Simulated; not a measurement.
# AgF: how the settings move a single-point run, part 2 of 2

Question: which choices in the input matter for AgF? The cell is built on a prototype (zincblende) and needn't be the phase found in nature.

Reference level DFT, PBEsol, plane waves, PAW. The steps go on from the part before.

## 6. Variant: ecutwfc 350

Input file input.yaml:

```yaml
crystal:
  lattice:
    - [0.0, 2.674181476, 2.674181476]
    - [2.674181476, 0.0, 2.674181476]
    - [2.674181476, 2.674181476, 0.0]
  atoms:
    - { symbol: Ag, position: [0.0, 0.0, 0.0] }
    - { symbol: F, position: [0.25, 0.25, 0.25] }
kpoints:
  mp_grid: { grid: [6, 6, 6] }
hamiltonian:
  xc: pbesol
scf:
  occupations: { method: fermi_dirac, width: 0.02 }
  n_extra_bands: 4
output:
  forces: true
  stress: true
  eigenvalues: true
basis:
  ecutwfc: 350
```

Run with:

```sh
$ dft run input.yaml --threads 4 --pin off --max-ram 3686MiB --backend cpu --events-out ev --progress --plain --runs-dir out
```

What it wrote:

```text
Warning: basis.ecutwfc = 350 eV is below the records' recommended 420 eV, and the density's cutoff is lower with it unless basis.ecutrho_ratio is high enough to keep the records' density cutoff: compare with a run at a higher cutoff
Warning: RAYON_NUM_THREADS=4 ignored (pool sized by the plan → 4); use --threads N
scf.n_extra_bands = 4 over 13 filled bands (N_el = 26.0): the run solves 17 bands
Engine: dft, x86_64-unknown-linux-gnu
Pseudopotentials: kind: paw
Pseudopotential: Ag, paw, valence charge 19, recommended cutoff 420 eV (normal), Ag.paw
Pseudopotential: F, paw, valence charge 7, recommended cutoff 420 eV (normal), F.paw
Functional definition: PBEsol
  exchange = pbesol_x
  correlation = pbesol_c
Crystal: 2 atoms, lattice volume = 38.247 Å³
Basis set: ecut = 350 eV, 537 PW (Γ), exchange–correlation on 48×48×48 points (8 copies of the dense FFT grid, shifted against one another)
Bands: 17, of which v1, the nominal top of the filled ones, is band 13 counted from 1 (12 counted from 0)
Symmetry: 24 space group operations
Space group: F-43m (ITA 216), of the structure as read, at distance tolerance 3.4e-5 Å
k-points: 16 of 216 (time reversal used)
Non-local potential: Ag, projectors of the file, l = 0: 3, l = 1: 2, l = 2: 2, l = 3: 1
Non-local potential: F, projectors of the file, l = 0: 2, l = 1: 2, l = 2: 1
PAW form: soft (Blöchl's): semilocal exchange-correlation on the pseudo side does not see the compensation charge
PAW frozen core: Ag, regenerated for the run's functional, and the local potential with it (the file was generated under x = pbe(κ = 0.804, μ = 0.2195149727645171), c = pbe(β = 0.06672455060314922))
PAW frozen core: F, regenerated for the run's functional, and the local potential with it (the file was generated under x = pbe(κ = 0.804, μ = 0.2195149727645171), c = pbe(β = 0.06672455060314922))
PAW one-centre angular grid: Ag, 590 points (default); XC on 64 Gauss nodes
PAW one-centre angular grid: F, 110 points (default); XC on 64 Gauss nodes
Initial density: superposition of atomic densities (neutral atoms: chi_scale 0, normalization atom), corrected by the library's trained network
Initial wavefunctions: pseudopotential atomic-orbital guess
Functional: x = pbesol(κ = 0.804, μ = 0.12345679012345678), c = pbesol(β = 0.046)
SCF iter   1: F=—  HF=-8321.223364 eV  |F-HF|=—  |Δ(HF+E_count)|=         —  Δρ=1.70e-2  dr2=6.14e-2  ethr=1.77e-3  ⟨swp⟩=5.1  Hψ=1226  notcnv=0
preconditioner: auto → none  [insulator: Δε(μ)=0.706 eV  Ē_g=12.697 eV  σ=0.020 eV  W_gap=0.74  n_scr=14 (ndim 8)  ℏωp=25.5 eV  f_vac=0.225  D(μ)=0.37/eV (n_scr^D=0)  ε∞_Penn≈5.0]
SCF iter   2: F=—  HF=-8321.217591 eV  |F-HF|=—  |Δ(HF+E_count)|=   5.77e-3  Δρ=1.13e-2  dr2=3.68e-2  ethr=2.36e-4  ⟨swp⟩=2.0  Hψ=608  notcnv=0
SCF iter   3: F=—  HF=-8321.208540 eV  |F-HF|=—  |Δ(HF+E_count)|=   9.05e-3  Δρ=1.95e-3  dr2=2.37e-4  ethr=1.42e-4  ⟨swp⟩=2.0  Hψ=477  notcnv=0
SCF iter   4: F=—  HF=-8321.208730 eV  |F-HF|=—  |Δ(HF+E_count)|=   1.90e-4  Δρ=8.69e-4  dr2=5.54e-5  ethr=9.13e-7  ⟨swp⟩=2.1  Hψ=453  notcnv=0
SCF iter   5: F=—  HF=-8321.208867 eV  |F-HF|=—  |Δ(HF+E_count)|=   1.37e-4  Δρ=7.53e-5  dr2=8.79e-7  ethr=2.13e-7  ⟨swp⟩=2.2  Hψ=387  notcnv=0
SCF iter   6: F=—  HF=-8321.208868 eV  |F-HF|=—  |Δ(HF+E_count)|=   1.02e-6  Δρ=1.62e-5  dr2=1.07e-7  ethr=3.85e-10  ⟨swp⟩=5.2  Hψ=1150  notcnv=0
SCF iter   7: F=-8321.208868 eV  HF=-8321.208868 eV  |F-HF|=6.02e-10  |Δ(HF+E_count)|=   2.34e-8  Δρ=1.36e-6  dr2=4.86e-10  ethr=3.85e-10  ⟨swp⟩=3.8  Hψ=814  notcnv=0
SCF 1 converged in 7 iterations: F = -8321.208868 eV  dr2 = 4.86e-10
SCF converged after 7 iterations
Free energy (F): -8321.208868 eV
Harris-Foulkes:  -8321.208868 eV  (|F-HF|=6.02e-10)
Internal energy: -8321.208277 eV  (E = F + TS)
E sigma→0 (E₀):  -8321.208572 eV
Entropy (-TS):   -0.000591 eV (-0.295 meV/atom)
Fermi energy:    5.790773 eV
--- Per-component energies (eV) ---
  E_band       = -420.643263
  E_kinetic    = 734.921666
  E_local      = -3714.207919  (includes V_loc(G=0)·N_el)
  E_nonlocal   = 159.863446
  E_hartree    = 1606.478858
  E_xc         = -259.313164
  E_vxc        = -331.685895  (∫ρ·V_xc dr)
  E_paw        = -4031.634667  (= ΣΔE_a)
  E_vpaw       = -482.497832  (= ΣTr[D̂ρ^β])
  E_aug_tail   = 0.004729  (compensation charges beyond the density's cutoff)
  E_ewald      = -2817.686406
  E_core_change = 0.365182  (= ΣΔE_core)
  E_smearing   = -0.000591  (= −TS)
  E_closure    = 0.000000  (closes the sum)
  Σ components = -8321.208868   (vs F -8321.208868, Δ=0.00e0)
--- Forces (eV/Å), atoms counted from 1 ---
  atom   1  Ag    -0.00000000     0.00000000     0.00000000
  atom   2  F      0.00000000    -0.00000000    -0.00000000
  max |Σ_I F_I| component: 7.86e-17 eV/Å
--- Stress (GPa, compression-positive) ---
       -0.781239      -0.000000      -0.000000
        0.000000      -0.781239       0.000000
       -0.000000       0.000000      -0.781239
  P = ⅓ Tr σ = -0.7812 GPa (-7.812 kbar)
--- Band table (eV; the first three rows and the last of 16) ---
  k-point 0: bands = ["-83.0415", "-46.6113", "-46.6113", "-46.6113", "-16.1252", "1.3833", "1.3833", "1.3833", "4.3877", "4.3877", "5.7027", "5.7675", "5.7675", "5.7675", "18.7160", "18.7160", "18.7160"]
  k-point 1: bands = ["-83.0415", "-46.6127", "-46.6116", "-46.6116", "-16.1099", "1.3049", "1.4301", "1.4301", "4.3732", "4.3732", "5.3450", "5.7072", "5.7072", "6.5531", "16.4607", "18.7061", "18.7061"]
  k-point 2: bands = ["-83.0414", "-46.6155", "-46.6120", "-46.6120", "-16.0776", "1.3046", "1.5258", "1.5258", "4.4117", "4.4117", "4.7233", "5.5354", "5.5354", "8.3094", "13.3983", "18.5131", "18.5131"]
  k-point 15: bands = ["-83.0413", "-46.6161", "-46.6143", "-46.6135", "-16.0417", "1.2921", "1.7036", "1.8592", "4.2907", "4.3622", "4.6063", "4.7957", "5.2652", "12.1667", "12.2155", "14.8424", "15.3275"]
```

Run time: 1.3 s. Hardware: 4 threads of AMD EPYC, shared host; peak memory 0.42 GiB.

Changing the cutoff moves the energy by +59.2 meV/atom. The lower cutoff gives the higher energy: the smaller basis describes the state less well. The log warns that the cutoff is under what these potentials recommend, so the shift is basis error.

## 7. Changed: dispersion d3bj

Input file input.yaml:

```yaml
crystal:
  lattice:
    - [0.0, 2.674181476, 2.674181476]
    - [2.674181476, 0.0, 2.674181476]
    - [2.674181476, 2.674181476, 0.0]
  atoms:
    - { symbol: Ag, position: [0.0, 0.0, 0.0] }
    - { symbol: F, position: [0.25, 0.25, 0.25] }
kpoints:
  mp_grid: { grid: [6, 6, 6] }
hamiltonian:
  xc: pbesol
  dispersion: d3bj
scf:
  occupations: { method: fermi_dirac, width: 0.02 }
  n_extra_bands: 4
output:
  forces: true
  stress: true
  eigenvalues: true
```

Run with:

```sh
$ dft run input.yaml --threads 4 --pin off --max-ram 3686MiB --backend cpu --events-out ev --progress --plain --runs-dir out
```

What it wrote:

```text
Warning: RAYON_NUM_THREADS=4 ignored (pool sized by the plan → 4); use --threads N
scf.n_extra_bands = 4 over 13 filled bands (N_el = 26.0): the run solves 17 bands
[... 7 set-up lines as earlier in the session ...]
Crystal: 2 atoms, lattice volume = 38.247 Å³
Basis set: ecut = 420 eV, 725 PW (Γ), exchange–correlation on 54×54×54 points (8 copies of the dense FFT grid, shifted against one another)
Bands: 17, of which v1, the nominal top of the filled ones, is band 13 counted from 1 (12 counted from 0)
[... 2 set-up lines as earlier in the session ...]
k-points: 16 of 216 (time reversal used)
[... 10 set-up lines as earlier in the session ...]
SCF iter   1: F=—  HF=-8321.661162 eV  |F-HF|=—  |Δ(HF+E_count)|=         —  Δρ=1.29e-2  dr2=4.47e-2  ethr=1.77e-3  ⟨swp⟩=5.0  Hψ=1234  notcnv=0
preconditioner: auto → none  [insulator: Δε(μ)=0.715 eV  Ē_g=12.698 eV  σ=0.020 eV  W_gap=0.76  n_scr=14 (ndim 8)  ℏωp=25.5 eV  f_vac=0.236  D(μ)=0.38/eV (n_scr^D=0)  ε∞_Penn≈5.0]
SCF iter   2: F=—  HF=-8321.656792 eV  |F-HF|=—  |Δ(HF+E_count)|=   4.37e-3  Δρ=9.74e-3  dr2=2.45e-2  ethr=1.72e-4  ⟨swp⟩=2.0  Hψ=608  notcnv=0
SCF iter   3: F=—  HF=-8321.650521 eV  |F-HF|=—  |Δ(HF+E_count)|=   6.27e-3  Δρ=8.13e-4  dr2=1.17e-4  ethr=9.41e-5  ⟨swp⟩=2.0  Hψ=477  notcnv=0
SCF iter   4: F=—  HF=-8321.650541 eV  |F-HF|=—  |Δ(HF+E_count)|=   2.03e-5  Δρ=4.10e-4  dr2=2.29e-5  ethr=4.51e-7  ⟨swp⟩=2.4  Hψ=400  notcnv=0
SCF iter   5: F=—  HF=-8321.650581 eV  |F-HF|=—  |Δ(HF+E_count)|=   3.96e-5  Δρ=2.02e-5  dr2=1.35e-7  ethr=8.81e-8  ⟨swp⟩=2.2  Hψ=400  notcnv=0
SCF iter   6: F=-8321.650581 eV  HF=-8321.650581 eV  |F-HF|=9.15e-9  |Δ(HF+E_count)|=   1.01e-7  Δρ=4.15e-6  dr2=3.39e-9  ethr=3.85e-10  ⟨swp⟩=5.1  Hψ=1133  notcnv=0
SCF 1 converged in 6 iterations: F = -8321.650581 eV  dr2 = 3.39e-9
SCF converged after 6 iterations
Free energy (F): -8321.650581 eV
Harris-Foulkes:  -8321.650581 eV  (|F-HF|=9.15e-9)
Internal energy: -8321.649969 eV  (E = F + TS)
E sigma→0 (E₀):  -8321.650275 eV
Entropy (-TS):   -0.000612 eV (-0.306 meV/atom)
Fermi energy:    5.792726 eV
--- Per-component energies (eV) ---
  E_band       = -420.488065
  E_kinetic    = 733.056603
  E_local      = -3714.191700  (includes V_loc(G=0)·N_el)
  E_nonlocal   = 161.448152
  E_hartree    = 1606.582435
  E_xc         = -258.863390
  E_vxc        = -331.103401  (∫ρ·V_xc dr)
  E_paw        = -4032.039886  (= ΣΔE_a)
  E_vpaw       = -482.865631  (= ΣTr[D̂ρ^β])
  E_aug_tail   = 0.002388  (compensation charges beyond the density's cutoff)
  E_ewald      = -2817.686406
  E_disp       = -0.323347  (pairwise vdW)
  E_core_change = 0.365182  (= ΣΔE_core)
  E_smearing   = -0.000612  (= −TS)
  E_closure    = -0.000000  (closes the sum)
  Σ components = -8321.650581   (vs F -8321.650581, Δ=0.00e0)
--- Forces (eV/Å), atoms counted from 1 ---
  atom   1  Ag    -0.00000000     0.00000000     0.00000000
  atom   2  F      0.00000000    -0.00000000     0.00000000
  max |Σ_I F_I| component: 5.55e-17 eV/Å
--- Stress (GPa, compression-positive) ---
       -2.113945      -0.000000      -0.000000
       -0.000000      -2.113945       0.000000
       -0.000000       0.000000      -2.113945
  P = ⅓ Tr σ = -2.1139 GPa (-21.139 kbar)
--- Band table (eV; the first three rows and the last of 16) ---
  k-point 0: bands = ["-83.0364", "-46.6067", "-46.6067", "-46.6067", "-16.0994", "1.3830", "1.3830", "1.3830", "4.3901", "4.3901", "5.7069", "5.7681", "5.7681", "5.7681", "18.7131", "18.7131", "18.7131"]
  k-point 1: bands = ["-83.0363", "-46.6081", "-46.6069", "-46.6069", "-16.0832", "1.3099", "1.4346", "1.4346", "4.3759", "4.3759", "5.3498", "5.7116", "5.7116", "6.5582", "16.4608", "18.7042", "18.7042"]
  k-point 2: bands = ["-83.0362", "-46.6108", "-46.6074", "-46.6074", "-16.0510", "1.3054", "1.5302", "1.5302", "4.4144", "4.4144", "4.7262", "5.5391", "5.5391", "8.3130", "13.3995", "18.5111", "18.5111"]
  k-point 15: bands = ["-83.0361", "-46.6114", "-46.6096", "-46.6088", "-16.0147", "1.2949", "1.7081", "1.8632", "4.2934", "4.3652", "4.6093", "4.7990", "5.2686", "12.1678", "12.2182", "14.8432", "15.3293"]
```

Run time: 1.3 s. Hardware: 4 threads of AMD EPYC, shared host; peak memory 0.43 GiB.

The energy moves by -161.7 meV/atom, nearly all of it the dispersion term itself (-161.7 meV/atom); that offset belongs to the model and is no gain or loss of stability; the pressure goes from -0.7 to -2.1 GPa.

## 8. The same system, input altered

Input file input.yaml:

```yaml
crystal:
  lattice:
    - [0.0, 2.674181476, 2.674181476]
    - [2.674181476, 0.0, 2.674181476]
    - [2.674181476, 2.674181476, 0.0]
  atoms:
    - { symbol: Ag, position: [0.0, 0.0, 0.0] }
    - { symbol: F, position: [0.25, 0.25, 0.25] }
kpoints:
  mp_grid: { grid: [6, 6, 6] }
hamiltonian:
  xc: pbesol
scf:
  occupations: { method: fermi_dirac, width: 0.02 }
  n_extra_bands: 4
  mixing: { beta: 1.0 }
  max_iter: 55
output:
  forces: true
  stress: true
  eigenvalues: true
```

Run with:

```sh
$ dft run input.yaml --threads 4 --pin off --max-ram 3686MiB --backend cpu --events-out ev --progress --plain --runs-dir out
```

What it wrote:

```text
Warning: RAYON_NUM_THREADS=4 ignored (pool sized by the plan → 4); use --threads N
scf.n_extra_bands = 4 over 13 filled bands (N_el = 26.0): the run solves 17 bands
[... 7 set-up lines as earlier in the session ...]
Crystal: 2 atoms, lattice volume = 38.247 Å³
Basis set: ecut = 420 eV, 725 PW (Γ), exchange–correlation on 54×54×54 points (8 copies of the dense FFT grid, shifted against one another)
Bands: 17, of which v1, the nominal top of the filled ones, is band 13 counted from 1 (12 counted from 0)
[... 2 set-up lines as earlier in the session ...]
k-points: 16 of 216 (time reversal used)
[... 10 set-up lines as earlier in the session ...]
SCF iter   1: F=—  HF=-8321.337815 eV  |F-HF|=—  |Δ(HF+E_count)|=         —  Δρ=1.29e-2  dr2=4.47e-2  ethr=1.77e-3  ⟨swp⟩=5.0  Hψ=1234  notcnv=0
preconditioner: auto → none  [insulator: Δε(μ)=0.715 eV  Ē_g=12.698 eV  σ=0.020 eV  W_gap=0.76  n_scr=14 (ndim 8)  ℏωp=25.5 eV  f_vac=0.236  D(μ)=0.38/eV (n_scr^D=0)  ε∞_Penn≈5.0]
SCF iter   2: F=—  HF=-8321.395807 eV  |F-HF|=—  |Δ(HF+E_count)|=   5.80e-2  Δρ=3.17e-2  dr2=2.60e-1  ethr=1.72e-4  ⟨swp⟩=2.9  Hψ=654  notcnv=0
SCF iter   3: F=—  HF=-8321.327820 eV  |F-HF|=—  |Δ(HF+E_count)|=   6.80e-2  Δρ=2.52e-3  dr2=2.03e-3  ethr=1.72e-4  ⟨swp⟩=2.9  Hψ=505  notcnv=0
SCF iter   4: F=—  HF=-8321.327239 eV  |F-HF|=—  |Δ(HF+E_count)|=   5.80e-4  Δρ=3.44e-4  dr2=4.20e-5  ethr=7.79e-6  ⟨swp⟩=2.0  Hψ=541  notcnv=0
SCF iter   5: F=—  HF=-8321.327234 eV  |F-HF|=—  |Δ(HF+E_count)|=   4.97e-6  Δρ=3.74e-5  dr2=3.85e-7  ethr=1.62e-7  ⟨swp⟩=2.5  Hψ=418  notcnv=0
SCF iter   6: F=-8321.327234 eV  HF=-8321.327234 eV  |F-HF|=5.64e-9  |Δ(HF+E_count)|=   8.60e-8  Δρ=5.29e-6  dr2=9.29e-9  ethr=3.85e-10  ⟨swp⟩=5.1  Hψ=1139  notcnv=0
SCF 1 converged in 6 iterations: F = -8321.327234 eV  dr2 = 9.29e-9
SCF converged after 6 iterations
Free energy (F): -8321.327234 eV
Harris-Foulkes:  -8321.327234 eV  (|F-HF|=5.64e-9)
Internal energy: -8321.326623 eV  (E = F + TS)
E sigma→0 (E₀):  -8321.326928 eV
Entropy (-TS):   -0.000612 eV (-0.306 meV/atom)
Fermi energy:    5.792725 eV
--- Per-component energies (eV) ---
  E_band       = -420.488284
  E_kinetic    = 733.056142
  E_local      = -3714.191544  (includes V_loc(G=0)·N_el)
  E_nonlocal   = 161.448086
  E_hartree    = 1606.582767
  E_xc         = -258.863333
  E_vxc        = -331.103330  (∫ρ·V_xc dr)
  E_paw        = -4032.039903  (= ΣΔE_a)
  E_vpaw       = -482.865808  (= ΣTr[D̂ρ^β])
  E_aug_tail   = 0.002388  (compensation charges beyond the density's cutoff)
  E_ewald      = -2817.686406
  E_core_change = 0.365182  (= ΣΔE_core)
  E_smearing   = -0.000612  (= −TS)
  E_closure    = 0.000000  (closes the sum)
  Σ components = -8321.327234   (vs F -8321.327234, Δ=0.00e0)
--- Forces (eV/Å), atoms counted from 1 ---
  atom   1  Ag    -0.00000000     0.00000000     0.00000000
  atom   2  F      0.00000000    -0.00000000     0.00000000
  max |Σ_I F_I| component: 1.06e-16 eV/Å
--- Stress (GPa, compression-positive) ---
       -0.740923       0.000000       0.000000
       -0.000000      -0.740923       0.000000
       -0.000000       0.000000      -0.740923
  P = ⅓ Tr σ = -0.7409 GPa (-7.409 kbar)
--- Band table (eV; the first three rows and the last of 16) ---
  k-point 0: bands = ["-83.0365", "-46.6067", "-46.6067", "-46.6067", "-16.0993", "1.3830", "1.3830", "1.3830", "4.3901", "4.3901", "5.7069", "5.7681", "5.7681", "5.7681", "18.7130", "18.7130", "18.7131"]
  k-point 1: bands = ["-83.0364", "-46.6081", "-46.6070", "-46.6070", "-16.0830", "1.3100", "1.4347", "1.4347", "4.3759", "4.3759", "5.3498", "5.7116", "5.7116", "6.5582", "16.4608", "18.7042", "18.7042"]
  k-point 2: bands = ["-83.0363", "-46.6109", "-46.6074", "-46.6074", "-16.0508", "1.3055", "1.5302", "1.5302", "4.4143", "4.4143", "4.7261", "5.5391", "5.5391", "8.3130", "13.3995", "18.5111", "18.5111"]
  k-point 15: bands = ["-83.0362", "-46.6115", "-46.6097", "-46.6089", "-16.0146", "1.2950", "1.7082", "1.8632", "4.2933", "4.3651", "4.6092", "4.7990", "5.2686", "12.1678", "12.2182", "14.8432", "15.3293"]
```

Wall time 1.5 s (4 threads of AMD EPYC, shared host); peak memory 0.42 GiB.

## 9. Can this result be trusted?

The run converged and reported no error. Convergence says nothing about whether the input makes sense.

The suspect setting: scf.mixing.beta is 1.0. The risk: mixing too aggressive. Here it converged all the same; such a setting changes the road, not the converged state.

The way back: delete scf.mixing.beta (the default then holds).

Energy and cycle count are those of the reference, so the change (mixing) left the result and the number of cycles as they were.

## 10. Side by side

The summary covers parts 1 to 2.

| run | ending | energy change | pressure (GPa) | gap (eV) | force (eV/Å) | cycles | time |
| --- | --- | --- | --- | --- | --- | --- | --- |
| reference | converged | 0 | -0.7 | 0.00 | 0.00 | 6 | 1.9 s |
| 1: ecutwfc 750 | converged | -4.1 meV/atom | -0.7 | 0.00 | 0.00 | 6 | 2.3 s |
| 2: symmetry.detect false | converged | 0.0 meV/atom | -0.7 | 0.00 | 0.00 | 6 | 4.7 s |
| 3: mixing.beta 0.05 | converged | 0.0 meV/atom | -0.7 | 0.00 | 0.00 | 6 | 1.3 s |
| 4: ecutwfc 350 | converged | +59.2 meV/atom | -0.8 | 0.00 | 0.00 | 7 | 1.3 s |
| 5: dispersion d3bj | converged | -161.7 meV/atom (offset of the dispersion model) | -2.1 | 0.00 | 0.00 | 6 | 1.3 s |
| 6: mixing.beta 1.0 | converged | 0.0 meV/atom | -0.7 | 0.00 | 0.00 | 6 | 1.5 s |

Times don't compare one to one where runs were asked for different outputs or read a saved state (see the inputs); cycles may leave out searches for a lower state.

Residual by cycle in the longest SCF loop of each run; runs are numbered as in the table. The quantity is the density residual dr2, in eV.

| cycle | reference | run 1 | run 2 | run 3 | run 4 | run 5 | run 6 |
| --- | --- | --- | --- | --- | --- | --- | --- |
| 1 | 0.0447 | 0.0438 | 0.0447 | 0.0447 | 0.0614 | 0.0447 | 0.0447 |
| 2 | 0.0245 | 0.0236 | 0.0245 | 0.0312 | 0.0368 | 0.0245 | 0.26 |
| 3 | 1.2e-4 | 1.3e-4 | 1.2e-4 | 2.7e-4 | 2.4e-4 | 1.2e-4 | 0.00203 |
| 4 | 2.3e-5 | 2.4e-5 | 2.3e-5 | 7.0e-5 | 5.5e-5 | 2.3e-5 | 4.2e-5 |
| 5 | 1.4e-7 | 1.4e-7 | 1.3e-7 | 1.4e-5 | 8.8e-7 | 1.4e-7 | 3.9e-7 |
| 6 | 3.4e-9 | 3.2e-9 | 3.4e-9 | 6.3e-8 | 1.1e-7 | 3.4e-9 | 9.3e-9 |
| 7 | - | - | - | - | 4.9e-10 | - | - |

What this shows: Of the converged runs whose energies compare with the reference's, «ecutwfc 350» moves the energy most (+59.2 meV/atom). Run 4 ran under the cutoff that the potentials recommend, as the log warns, so basis error is mixed into its values. Of the variants the dearest is «symmetry.detect false» (4.7 s), the cheapest «ecutwfc 350» (1.3 s), on a shared host.
